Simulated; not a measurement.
A first try at a geometry optimisation of C3H4BFO, SMILES C=C1OB1CF, using the program's Python interface.

Script `opt_c3h4bfo.py`:
```python
"""Geometry optimisation of C3H4BFO."""

import dft as az
import numpy as np

geometry = (
    az.Crystal.molecule()
    .atom("C", [-0.3342, -2.1909, 0.1097])
    .atom("C", [0.3808, -1.073, 0.1707])
    .atom("O", [1.6361, -0.4728, 0.4017])
    .atom("B", [0.6172, 0.4143, 0.0639])
    .atom("C", [-0.0641, 1.8428, -0.1665])
    .atom("F", [-1.1183, 1.7935, -1.0429])
    .atom("H", [-1.4029, -2.0467, -0.1518])
    .atom("H", [0.0761, -3.1063, 0.2846])
    .atom("H", [-0.4266, 2.2628, 0.8633])
    .atom("H", [0.719, 2.5251, -0.5298])
)

model = (
    geometry.calculation()
    .basis(gaussian="def2-SVP")
    .functional("cam_b3lyp")
    .kpoints(2, 2, 2)
)
symbols = [site.symbol for site in geometry.cartesian_sites]
start = np.array([site.position_ang for site in geometry.cartesian_sites], dtype=float)
def progress(event):
    if event["event"] == "relax_step":
        row = event["data"]
        print(f"step {row['step']:3d}  E = {row['lagrangian_ev']:.6f} eV  max force {row['allowed_force_max_ev_ang']:.4f} eV/A")


r = model.relax(force_tolerance=0.01, max_steps=30).session().plan().execute(on_event=progress).report
end = np.array(r["positions_ang"])

print("reference energy %16.6f eV" % r["reference_energy_ev"])
print("total energy     %16.6f eV" % r["free_energy_ev"])
print("occupied (up, down):", r["n_occupied"], " virtual:", r["n_virtual"], " frozen:", r["n_frozen"])

print("final positions (A) and the move of each atom")
for symbol, xyz, old in zip(symbols, end, start):
    print(f"{symbol:2s} {xyz[0]:10.5f} {xyz[1]:10.5f} {xyz[2]:10.5f}   {np.linalg.norm(xyz - old):7.4f}")

charges = r["charge_distribution"]
print("dipole moment", round(4.803205 * float(np.linalg.norm(charges["dipole_moment_e_ang"])), 3), "D")
print("Mulliken:", [(s, round(q, 3)) for s, q in zip(symbols, charges["mulliken_charges_e"])])
with open("c3h4bfo_opt.xyz", "w") as handle:
    handle.write(f"{len(symbols)}\nrelaxed C3H4BFO\n")
    handle.writelines(f"{s:2s} {x:11.6f} {y:11.6f} {z:11.6f}\n" for s, (x, y, z) in zip(symbols, end))
```

```console
$ python opt_c3h4bfo.py
Traceback (most recent call last):
  File "opt_c3h4bfo.py", line 34, in <module>
    r = model.relax(force_tolerance=0.01, max_steps=30).session().plan().execute(on_event=progress).report
        ~~~~~~~~~~~~~~~~~~~~~~~~~~~~~~~~~~~~~~~~~~~~~~~~~~~~~~~^^
  ...
dft.RefusalError: invalid value for `basis.gaussian`: such a run doesn't read kpoints; remove what it names
```
(Library frames cut from the traceback.)

What is wrong, and how is it mended?

The fault: a molecule in a Gaussian basis takes no k-points. The cap on steps that the faulty run carried goes too. The change:

```diff
--- before
+++ after
@@ -23,3 +23,2 @@
     .functional("cam_b3lyp")
-    .kpoints(2, 2, 2)
 )
@@ -33,3 +32,3 @@
 
-r = model.relax(force_tolerance=0.01, max_steps=30).session().plan().execute(on_event=progress).report
+r = model.relax(force_tolerance=0.01).session().plan().execute(on_event=progress).report
 end = np.array(r["positions_ang"])
```

With that change:

```console
$ python opt_c3h4bfo.py
step   1  E = -8604.122583 eV  max force 3.0876 eV/A
step   2  E = -8604.629523 eV  max force 1.2860 eV/A
step   3  E = -8604.803072 eV  max force 0.8530 eV/A
step   4  E = -8604.833397 eV  max force 0.8653 eV/A
step   5  E = -8604.863250 eV  max force 0.5798 eV/A
step   6  E = -8604.877389 eV  max force 0.5326 eV/A
step   7  E = -8604.884652 eV  max force 0.2713 eV/A
step   8  E = -8604.896417 eV  max force 0.1599 eV/A
step   9  E = -8604.899322 eV  max force 0.0488 eV/A
step  10  E = -8604.899928 eV  max force 0.0401 eV/A
step  11  E = -8604.900042 eV  max force 0.0160 eV/A
step  12  E = -8604.900115 eV  max force 0.0038 eV/A
reference energy     -8604.900229 eV
total energy         -8604.900229 eV
occupied (up, down): [22, 22]  virtual: [82, 82]  frozen: 0
final positions (A) and the move of each atom
C    -0.27914   -2.32791    0.05397    0.1578
C     0.01649   -1.04352    0.09091    0.3741
O     1.17464   -0.36553    0.61015    0.5176
B     0.22173    0.42159    0.06818    0.3956
C     0.01902    1.94612   -0.15933    0.1328
F    -1.16803    2.23713   -0.79076    0.5127
H    -1.22224   -2.65164   -0.38786    0.6740
H     0.40305   -3.07920    0.45831    0.3712
H     0.05622    2.46828    0.81496    0.5269
H     0.86137    2.34349   -0.75562    0.3229
dipole moment 0.821 D
Mulliken: [('C', -0.086), ('C', 0.284), ('O', -0.151), ('B', -0.244), ('C', 0.278), ('F', -0.27), ('H', 0.047), ('H', 0.044), ('H', 0.049), ('H', 0.049)]
```

It writes `c3h4bfo_opt.xyz`:
```text
10
relaxed C3H4BFO
C    -0.279139   -2.327915    0.053968
C     0.016492   -1.043516    0.090908
O     1.174641   -0.365528    0.610150
B     0.221729    0.421592    0.068175
C     0.019021    1.946115   -0.159332
F    -1.168032    2.237128   -0.790764
H    -1.222243   -2.651643   -0.387856
H     0.403047   -3.079201    0.458306
H     0.056216    2.468279    0.814964
H     0.861369    2.343488   -0.755617
```

Caveats:
- Total energies depend on the basis set; only differences at equal settings carry meaning.
- The end point is the stationary point reached from this start; no frequency run checks that it is a minimum, and the basis set is modest.
- Finished in 71 s on 1 thread of Arm Neoverse V1, on a shared host, peak memory 0.32 GiB.

(Lines on the test bed's own set-up are left out of the output.)
